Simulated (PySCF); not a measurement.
# CH8AsNSi: core binding energies at several levels of theory

Aim: compute the core binding energies of CH8AsNSi (`CN[SiH2][AsH2]`) at several levels, and see how far they spread and what each costs.

The runs use PySCF 2.14.0, with density-fitted response routines of our own; the level of theory stands in each step. All values are computed, except where a source is named. Atoms count from 0, in the outputs and in this text.

## (1) The molecule as given

12 atoms, charge 0, multiplicity 1; geometry from: GFN2-xTB. The atoms were then displaced at random by about 0.01 Å, so the start is not that level's minimum.

Bonds of the start (Å): C0–N1 1.42, N1–Si2 1.71, Si2–As3 2.37, C0–H4 1.10, C0–H5 1.12, C0–H6 1.09, N1–H7 0.99, Si2–H8 1.46, Si2–H9 1.47, As3–H10 1.47, As3–H11 1.49.

## (2) Geometry optimisation at PBE0-D3(BJ)/def2-SVP

What the job is given:

```
{"job": {"xc": "PBE0", "basis": "def2-SVP", "d3": "d3bj", "grid": 1, "shake": 0.01, "kind": "geom"}, "charge": 0, "multiplicity": 1}
C     -1.220990     1.089310     0.526480
N     -1.159690    -0.277940     0.144480
Si     0.259920    -0.993300    -0.497530
As     2.051790    -0.251360     0.859740
H     -2.041810     1.253370     1.243450
H     -1.435780     1.782430    -0.333170
H     -0.285470     1.412650     0.982440
H     -2.015290    -0.605410    -0.225290
H      0.015070    -2.426280    -0.342650
H      0.483610    -0.732100    -1.923230
H      2.994560    -1.143130     0.170820
H      2.393770     0.863480    -0.070430
```

On the command line:

```
$ OMP_NUM_THREADS=1 python probes_run.py task.json out
```

This one command runs all jobs of the session in turn.

The program printed:

```text
step   0  E = -2622.10600493  max force = 0.022807
step   1  E = -2622.11119697  max force = 0.006793
step   2  E = -2622.11180418  max force = 0.001377
step   3  E = -2622.11181361  max force = 0.002184
step   4  E = -2622.11195358  max force = 0.001065
step   5  E = -2622.11202683  max force = 0.000926
step   6  E = -2622.11213993  max force = 0.001183
step   7  E = -2622.11223712  max force = 0.001001
step   8  E = -2622.11229624  max force = 0.000452
step   9  E = -2622.11233495  max force = 0.000218
step  10  E = -2622.11237916  max force = 0.000343
step  11  E = -2622.11241357  max force = 0.001721
step  12  E = -2622.11248472  max force = 0.000765
step  13  E = -2622.11252726  max force = 0.000613
step  14  E = -2622.11231942  max force = 0.003800
step  15  E = -2622.11260897  max force = 0.001498
step  16  E = -2622.11265303  max force = 0.001203
step  17  E = -2622.11269571  max force = 0.001392
step  18  E = -2622.11277804  max force = 0.001372
step  19  E = -2622.11287920  max force = 0.002349
step  20  E = -2622.11303498  max force = 0.001478
step  21  E = -2622.11319701  max force = 0.001037
step  22  E = -2622.11328740  max force = 0.000592
step  23  E = -2622.11330162  max force = 0.000469
step  24  E = -2622.11334937  max force = 0.001066
step  25  E = -2622.11337044  max force = 0.000838
step  26  E = -2622.11337835  max force = 0.000416
optimisation converged
```

Run time: 2.3 min. Hardware: 1 thread of Arm Neoverse V2, shared host; peak memory 0.56 GiB.

Step by step: (the energy doesn't fall at every step)

```
step  energy from step 0 (eV)  largest force component (eV/Å)
   0                   0.0000                          1.1728
   1                  -0.1413                          0.3493
   2                  -0.1578                          0.0708
   3                  -0.1581                          0.1123
   4                  -0.1619                          0.0548
   5                  -0.1639                          0.0476
   6                  -0.1669                          0.0608
   7                  -0.1696                          0.0515
   8                  -0.1712                          0.0232
   9                  -0.1722                          0.0112
  10                  -0.1735                          0.0176
  11                  -0.1744                          0.0885
  12                  -0.1763                          0.0393
  13                  -0.1775                          0.0315
  14                  -0.1718                          0.1954
  15                  -0.1797                          0.0770
  16                  -0.1809                          0.0619
  17                  -0.1821                          0.0716
  18                  -0.1843                          0.0706
  19                  -0.1871                          0.1208
  20                  -0.1913                          0.0760
  21                  -0.1957                          0.0533
  22                  -0.1982                          0.0304
  23                  -0.1986                          0.0241
  24                  -0.1999                          0.0548
  25                  -0.2004                          0.0431
  26                  -0.2006                          0.0214
```

Close pairs (by a distance rule), those that changed most:

```
   bond  before (Å)  after (Å)  change (Å)
As3–H10       1.469      1.527      +0.058
As3–H11       1.492      1.527      +0.035
 Si2–H8       1.462      1.494      +0.032
 Si2–H9       1.467      1.496      +0.029
  N1–H7       0.988      1.014      +0.026
  C0–H5       1.125      1.103      -0.022
  C0–N1       1.421      1.443      +0.022
Si2–As3       2.367      2.389      +0.021
```

The next job starts from the end point, and lists it.

```
                         at the end point                value
  point group (found at 0.08 Å tolerance)                   C1
rotational constants (GHz, main isotopes)  6.936, 1.493, 1.309
                        dipole moment (D)                 1.38
```

## (3) X-ray photoelectron lines: SCAN, X2C

What the job is given:

```
{"job": {"kind": "xps"}, "charge": 0, "multiplicity": 1}
C     -1.255658     1.173399     0.184680
N     -1.212841    -0.248459    -0.055080
Si     0.211569    -1.089966    -0.558080
As     1.923793    -1.140096     1.106651
H     -0.951414     1.471439     1.207563
H     -2.265355     1.579276     0.006891
H     -0.580317     1.690462    -0.516268
H     -1.912414    -0.777082     0.454090
H     -0.180043    -2.506329    -0.828538
H      0.735117    -0.438317    -1.798757
H      2.970274    -1.612714     0.099476
H      2.269449     0.327026     0.861811
```

With the program's defaults for keys left out, this is: delta-SCF UKS SCAN, pcX-2 on the ionised atom, pcseg-1 elsewhere, spin-free X2C.

The program printed:

```text
ground state, core basis on atom 0 (C), 144 functions
  cycle   1  E = -2643.07765851  |g| = 4.38e-01
  cycle   2  E = -2643.00132634  |g| = 7.02e-01
  cycle   3  E = -2643.12214379  |g| = 8.95e-02
  cycle   4  E = -2643.12412889  |g| = 3.41e-02
  cycle   5  E = -2643.12445243  |g| = 8.23e-03
  cycle   6  E = -2643.12447134  |g| = 1.83e-03
  cycle   7  E = -2643.12447541  |g| = 6.15e-04
  cycle   8  E = -2643.12447229  |g| = 1.71e-04
  E(ground) = -2643.06311729 Eh
hole in C 1s of atom 0
  cycle   1  E = -2631.85004158  |g| = 1.50e+00
  cycle   2  E = -2629.27248077  |g| = 2.37e+00
  cycle   3  E = -2631.93745573  |g| = 8.87e-01
  cycle   4  E = -2632.33862808  |g| = 3.99e-01
  cycle   5  E = -2632.39877480  |g| = 1.20e-01
  cycle   6  E = -2632.40389734  |g| = 3.45e-02
  cycle   7  E = -2632.40461533  |g| = 1.02e-02
  cycle   8  E = -2632.40469259  |g| = 3.69e-03
  cycle   9  E = -2632.40470267  |g| = 1.69e-03
  cycle  10  E = -2632.40470661  |g| = 8.37e-04
  cycle  11  E = -2632.40470718  |g| = 3.07e-04
  E(ion) = -2632.34185767 Eh   <S^2> = 0.7706   hole on atom = 1.000   binding energy = 291.740 eV
ground state, core basis on atom 1 (N), 144 functions
  cycle   1  E = -2643.13920334  |g| = 7.46e-02
  cycle   2  E = -2643.13913675  |g| = 2.81e-02
  cycle   3  E = -2643.13909423  |g| = 3.20e-02
  cycle   4  E = -2643.13930251  |g| = 5.02e-03
  cycle   5  E = -2643.13930586  |g| = 5.58e-04
  cycle   6  E = -2643.13930640  |g| = 6.01e-05
  E(ground) = -2643.07661378 Eh
hole in N 1s of atom 1
  cycle   1  E = -2627.56252193  |g| = 1.87e+00
  cycle   2  E = -2626.01186058  |g| = 2.36e+00
  cycle   3  E = -2628.11615210  |g| = 5.36e-01
  cycle   4  E = -2628.24209489  |g| = 2.18e-01
  cycle   5  E = -2628.27198446  |g| = 8.28e-02
  cycle   6  E = -2628.27654811  |g| = 1.36e-02
  cycle   7  E = -2628.27669533  |g| = 4.67e-03
  cycle   8  E = -2628.27671654  |g| = 1.88e-03
  cycle   9  E = -2628.27672001  |g| = 7.89e-04
  cycle  10  E = -2628.27672107  |g| = 2.81e-04
  E(ion) = -2628.21271859 Eh   <S^2> = 0.7650   hole on atom = 1.000   binding energy = 404.467 eV
ground state, core basis on atom 2 (Si), 155 functions
  cycle   1  E = -2643.22138687  |g| = 2.88e-01
  cycle   2  E = -2643.22141473  |g| = 4.29e-02
  cycle   3  E = -2643.22130780  |g| = 3.83e-02
  cycle   4  E = -2643.22159282  |g| = 1.12e-02
  cycle   5  E = -2643.22161868  |g| = 1.85e-03
  cycle   6  E = -2643.22162018  |g| = 1.85e-04
  E(ground) = -2643.11953364 Eh
hole in Si 1s of atom 2
  cycle   1  E = -2574.28503878  |g| = 4.35e+00
  cycle   2  E = -2574.11886219  |g| = 2.25e+00
  cycle   3  E = -2574.70809288  |g| = 9.33e-01
  cycle   4  E = -2575.27126045  |g| = 3.47e-01
  cycle   5  E = -2575.34981079  |g| = 8.73e-02
  cycle   6  E = -2575.35165283  |g| = 6.45e-02
  cycle   7  E = -2575.35361383  |g| = 1.75e-02
  cycle   8  E = -2575.35380213  |g| = 4.70e-03
  cycle   9  E = -2575.35381916  |g| = 1.37e-03
  cycle  10  E = -2575.35382017  |g| = 3.19e-04
  E(ion) = -2575.25976914 Eh   <S^2> = 0.7526   hole on atom = 1.000   binding energy = 1846.558 eV
hole in Si 2p of atom 2
  cycle   1  E = -2638.94654024  |g| = 1.24e+00
  cycle   2  E = -2638.61180942  |g| = 1.24e+00
  cycle   3  E = -2639.19106396  |g| = 3.44e-01
  cycle   4  E = -2639.27320304  |g| = 1.05e-01
  cycle   5  E = -2639.27914357  |g| = 4.65e-02
  cycle   6  E = -2639.28019297  |g| = 1.56e-02
  cycle   7  E = -2639.28031308  |g| = 4.81e-03
  cycle   8  E = -2639.28032608  |g| = 1.24e-03
  cycle   9  E = -2639.28032838  |g| = 2.88e-04
  E(ion) = -2639.18983584 Eh   <S^2> = 0.7519   hole on atom = 1.003   binding energy = 106.933 eV
  2p3/2 = 106.712 eV   2p1/2 = 107.336 eV
```

It took 21 s on 1 thread of Arm Neoverse V2, shared host; peak memory 0.6 GiB.

The holes in one table. −ε is the ground-state orbital energy:

```
       hole  stands for                   environment  ΔSCF (eV; 2p as the shell's mean)  −ε (eV)   ⟨S²⟩
  C1s on C0          C0     methyl carbon bonded to N                             291.74    274.4  0.771
  N1s on N1          N1   nitrogen bonded to C, Si, H                             404.47    385.7  0.765
Si1s on Si2         Si2  silicon bonded to As, N, 2 H                            1846.56   1793.7  0.753
Si2p on Si2         Si2  silicon bonded to As, N, 2 H                             106.92     96.4  0.752
```

With the spin-orbit splitting: Si2 2p3/2 106.71, 2p1/2 107.34 eV. The table gives each 2p level as the mean over the whole 2p shell (two parts 2p3/2, one part 2p1/2), which differs a little from the single hole in the log.

## (4) Core holes by ΔSCF: B3LYP, X2C

Same as in step 3 but for these lines:

```diff
@@ -1,2 +1,2 @@
-{"job": {"kind": "xps"}, "charge": 0, "multiplicity": 1}
+{"job": {"kind": "xps", "xc": "B3LYP"}, "charge": 0, "multiplicity": 1}
 C     -1.255658     1.173399     0.184680
```

With the program's defaults for keys left out, this is: delta-SCF UKS B3LYP, pcX-2 on the ionised atom, pcseg-1 elsewhere, spin-free X2C.

The program printed:

```text
ground state, core basis on atom 0 (C), 144 functions
  cycle   1  E = -2642.94360727  |g| = 3.82e-01
  cycle   2  E = -2642.90909565  |g| = 5.47e-01
  cycle   3  E = -2642.97919500  |g| = 6.87e-02
  cycle   4  E = -2642.98027414  |g| = 2.39e-02
  cycle   5  E = -2642.98042887  |g| = 4.74e-03
  cycle   6  E = -2642.98043307  |g| = 1.14e-03
  cycle   7  E = -2642.98043586  |g| = 2.65e-04
  E(ground) = -2642.98306667 Eh
hole in C 1s of atom 0
  cycle   1  E = -2631.70903527  |g| = 1.51e+00
  cycle   2  E = -2630.48832372  |g| = 2.02e+00
  cycle   3  E = -2632.13579488  |g| = 4.77e-01
  cycle   4  E = -2632.22176218  |g| = 2.86e-01
  cycle   5  E = -2632.25541990  |g| = 5.83e-02
  cycle   6  E = -2632.25679599  |g| = 1.48e-02
  cycle   7  E = -2632.25692793  |g| = 3.85e-03
  cycle   8  E = -2632.25694265  |g| = 1.39e-03
  cycle   9  E = -2632.25694432  |g| = 6.08e-04
  cycle  10  E = -2632.25694397  |g| = 2.33e-04
  E(ion) = -2632.25958726 Eh   <S^2> = 0.7603   hole on atom = 1.000   binding energy = 291.801 eV
ground state, core basis on atom 1 (N), 144 functions
  cycle   1  E = -2642.99371388  |g| = 5.31e-02
  cycle   2  E = -2642.99364487  |g| = 2.53e-02
  cycle   3  E = -2642.99363536  |g| = 2.62e-02
  cycle   4  E = -2642.99377675  |g| = 1.30e-03
  cycle   5  E = -2642.99377716  |g| = 2.48e-04
  E(ground) = -2642.99645404 Eh
hole in N 1s of atom 1
  cycle   1  E = -2627.42833910  |g| = 1.88e+00
  cycle   2  E = -2626.83402687  |g| = 2.06e+00
  cycle   3  E = -2628.09742964  |g| = 3.11e-01
  cycle   4  E = -2628.13041585  |g| = 7.86e-02
  cycle   5  E = -2628.13372785  |g| = 2.41e-02
  cycle   6  E = -2628.13414047  |g| = 3.11e-03
  cycle   7  E = -2628.13414769  |g| = 1.20e-03
  cycle   8  E = -2628.13414861  |g| = 4.90e-04
  E(ion) = -2628.13691225 Eh   <S^2> = 0.7586   hole on atom = 1.000   binding energy = 404.349 eV
ground state, core basis on atom 2 (Si), 155 functions
  cycle   1  E = -2643.04983068  |g| = 1.66e-01
  cycle   2  E = -2643.04988682  |g| = 4.28e-02
  cycle   3  E = -2643.04992024  |g| = 3.06e-02
  cycle   4  E = -2643.05009426  |g| = 8.90e-03
  cycle   5  E = -2643.05010803  |g| = 1.39e-03
  cycle   6  E = -2643.05010917  |g| = 9.22e-05
  E(ground) = -2643.05316342 Eh
hole in Si 1s of atom 2
  cycle   1  E = -2574.15183822  |g| = 4.39e+00
  cycle   2  E = -2574.25973858  |g| = 2.12e+00
  cycle   3  E = -2574.84516111  |g| = 7.75e-01
  cycle   4  E = -2575.18265084  |g| = 2.97e-01
  cycle   5  E = -2575.23779581  |g| = 7.22e-02
  cycle   6  E = -2575.23938848  |g| = 4.17e-02
  cycle   7  E = -2575.24022472  |g| = 6.79e-03
  cycle   8  E = -2575.24025322  |g| = 1.22e-03
  cycle   9  E = -2575.24025384  |g| = 2.85e-04
  E(ion) = -2575.24331682 Eh   <S^2> = 0.7519   hole on atom = 1.000   binding energy = 1845.200 eV
hole in Si 2p of atom 2
  cycle   1  E = -2638.78336322  |g| = 1.23e+00
  cycle   2  E = -2638.62999432  |g| = 1.12e+00
  cycle   3  E = -2639.07701822  |g| = 2.51e-01
  cycle   4  E = -2639.11824517  |g| = 8.21e-02
  cycle   5  E = -2639.12133044  |g| = 4.08e-02
  cycle   6  E = -2639.12214321  |g| = 6.39e-03
  cycle   7  E = -2639.12216661  |g| = 1.40e-03
  cycle   8  E = -2639.12216815  |g| = 4.72e-04
  E(ion) = -2639.12521681 Eh   <S^2> = 0.7523   hole on atom = 1.002   binding energy = 106.885 eV
  2p3/2 = 106.691 eV   2p1/2 = 107.310 eV
```

Run time: 27 s. Hardware: 1 thread of Arm Neoverse V2, shared host; peak memory 0.65 GiB.

The holes in one table. −ε is the ground-state orbital energy:

```
       hole  stands for                   environment  ΔSCF (eV; 2p as the shell's mean)  −ε (eV)   ⟨S²⟩
  C1s on C0          C0     methyl carbon bonded to N                             291.80    277.8  0.760
  N1s on N1          N1   nitrogen bonded to C, Si, H                             404.35    389.4  0.759
Si1s on Si2         Si2  silicon bonded to As, N, 2 H                            1845.20   1803.2  0.752
Si2p on Si2         Si2  silicon bonded to As, N, 2 H                             106.90     99.0  0.752
```

With the spin-orbit splitting: Si2 2p3/2 106.69, 2p1/2 107.31 eV. The table gives each 2p level as the mean over the whole 2p shell (two parts 2p3/2, one part 2p1/2), which differs a little from the single hole in the log.

## (5) Core-electron binding energies: PBE0, X2C

Same as in step 4 but for these lines:

```diff
@@ -1,2 +1,2 @@
-{"job": {"kind": "xps", "xc": "B3LYP"}, "charge": 0, "multiplicity": 1}
+{"job": {"kind": "xps", "xc": "PBE0"}, "charge": 0, "multiplicity": 1}
 C     -1.255658     1.173399     0.184680
```

Level: delta-SCF UKS PBE0, pcX-2 on the ionised atom, pcseg-1 elsewhere, spin-free X2C.

The program printed:

```text
ground state, core basis on atom 0 (C), 144 functions
  cycle   1  E = -2642.36369119  |g| = 3.25e-01
  cycle   2  E = -2642.34967225  |g| = 4.16e-01
  cycle   3  E = -2642.39042992  |g| = 5.53e-02
  cycle   4  E = -2642.39110160  |g| = 1.91e-02
  cycle   5  E = -2642.39120309  |g| = 3.61e-03
  cycle   6  E = -2642.39120683  |g| = 8.53e-04
  cycle   7  E = -2642.39120707  |g| = 1.99e-04
  E(ground) = -2642.39353465 Eh
hole in C 1s of atom 0
  cycle   1  E = -2631.14219888  |g| = 1.51e+00
  cycle   2  E = -2630.71949127  |g| = 1.63e+00
  cycle   3  E = -2631.66094825  |g| = 2.56e-01
  cycle   4  E = -2631.68791143  |g| = 4.42e-02
  cycle   5  E = -2631.68882397  |g| = 1.83e-02
  cycle   6  E = -2631.68900457  |g| = 5.31e-03
  cycle   7  E = -2631.68901905  |g| = 2.17e-03
  cycle   8  E = -2631.68902489  |g| = 8.06e-04
  cycle   9  E = -2631.68902473  |g| = 1.96e-04
  E(ion) = -2631.69137295 Eh   <S^2> = 0.7635   hole on atom = 1.000   binding energy = 291.221 eV
ground state, core basis on atom 1 (N), 144 functions
  cycle   1  E = -2642.40511352  |g| = 7.30e-02
  cycle   2  E = -2642.40507034  |g| = 2.31e-02
  cycle   3  E = -2642.40502829  |g| = 2.72e-02
  cycle   4  E = -2642.40518136  |g| = 1.82e-03
  cycle   5  E = -2642.40518380  |g| = 2.16e-04
  E(ground) = -2642.40754612 Eh
hole in N 1s of atom 1
  cycle   1  E = -2626.85323861  |g| = 1.88e+00
  cycle   2  E = -2626.40426035  |g| = 1.95e+00
  cycle   3  E = -2627.52848671  |g| = 2.93e-01
  cycle   4  E = -2627.55842960  |g| = 6.58e-02
  cycle   5  E = -2627.56065524  |g| = 1.91e-02
  cycle   6  E = -2627.56090795  |g| = 2.83e-03
  cycle   7  E = -2627.56091419  |g| = 1.12e-03
  cycle   8  E = -2627.56091584  |g| = 4.80e-04
  E(ion) = -2627.56336753 Eh   <S^2> = 0.7606   hole on atom = 1.000   binding energy = 403.931 eV
ground state, core basis on atom 2 (Si), 155 functions
  cycle   1  E = -2642.46028931  |g| = 2.10e-01
  cycle   2  E = -2642.46028239  |g| = 3.84e-02
  cycle   3  E = -2642.46019006  |g| = 3.94e-02
  cycle   4  E = -2642.46050524  |g| = 7.01e-03
  cycle   5  E = -2642.46051330  |g| = 8.96e-04
  cycle   6  E = -2642.46051473  |g| = 6.35e-05
  E(ground) = -2642.46322234 Eh
hole in Si 1s of atom 2
  cycle   1  E = -2573.59225414  |g| = 4.39e+00
  cycle   2  E = -2573.85656522  |g| = 1.97e+00
  cycle   3  E = -2574.38398125  |g| = 6.79e-01
  cycle   4  E = -2574.64140057  |g| = 2.45e-01
  cycle   5  E = -2574.67874414  |g| = 5.66e-02
  cycle   6  E = -2574.67982363  |g| = 2.92e-02
  cycle   7  E = -2574.68023580  |g| = 4.35e-03
  cycle   8  E = -2574.68025014  |g| = 8.43e-04
  cycle   9  E = -2574.68025100  |g| = 2.45e-04
  E(ion) = -2574.68298418 Eh   <S^2> = 0.7520   hole on atom = 1.000   binding energy = 1844.394 eV
hole in Si 2p of atom 2
  cycle   1  E = -2638.20587430  |g| = 1.23e+00
  cycle   2  E = -2638.13157716  |g| = 1.03e+00
  cycle   3  E = -2638.50808627  |g| = 2.25e-01
  cycle   4  E = -2638.54101839  |g| = 6.82e-02
  cycle   5  E = -2638.54313771  |g| = 3.33e-02
  cycle   6  E = -2638.54368171  |g| = 4.74e-03
  cycle   7  E = -2638.54369056  |g| = 1.19e-03
  cycle   8  E = -2638.54369309  |g| = 4.45e-04
  E(ion) = -2638.54641204 Eh   <S^2> = 0.7528   hole on atom = 1.002   binding energy = 106.582 eV
  2p3/2 = 106.389 eV   2p1/2 = 107.006 eV
```

It took 26 s on 1 thread of Arm Neoverse V2, shared host; peak memory 0.7 GiB.

Binding energies by hole, beside the orbital energy of the ground state; the difference holds orbital relaxation and, for a density functional, its self-interaction error:

```
       hole  stands for                   environment  ΔSCF (eV; 2p as the shell's mean)  −ε (eV)   ⟨S²⟩
  C1s on C0          C0     methyl carbon bonded to N                             291.22    279.1  0.763
  N1s on N1          N1   nitrogen bonded to C, Si, H                             403.93    391.3  0.761
Si1s on Si2         Si2  silicon bonded to As, N, 2 H                            1844.39   1807.0  0.752
Si2p on Si2         Si2  silicon bonded to As, N, 2 H                             106.59     99.8  0.753
```

With the spin-orbit splitting: Si2 2p3/2 106.39, 2p1/2 107.01 eV. The table gives each 2p level as the mean over the whole 2p shell (two parts 2p3/2, one part 2p1/2), which differs a little from the single hole in the log.

[end of part 1 of 3]
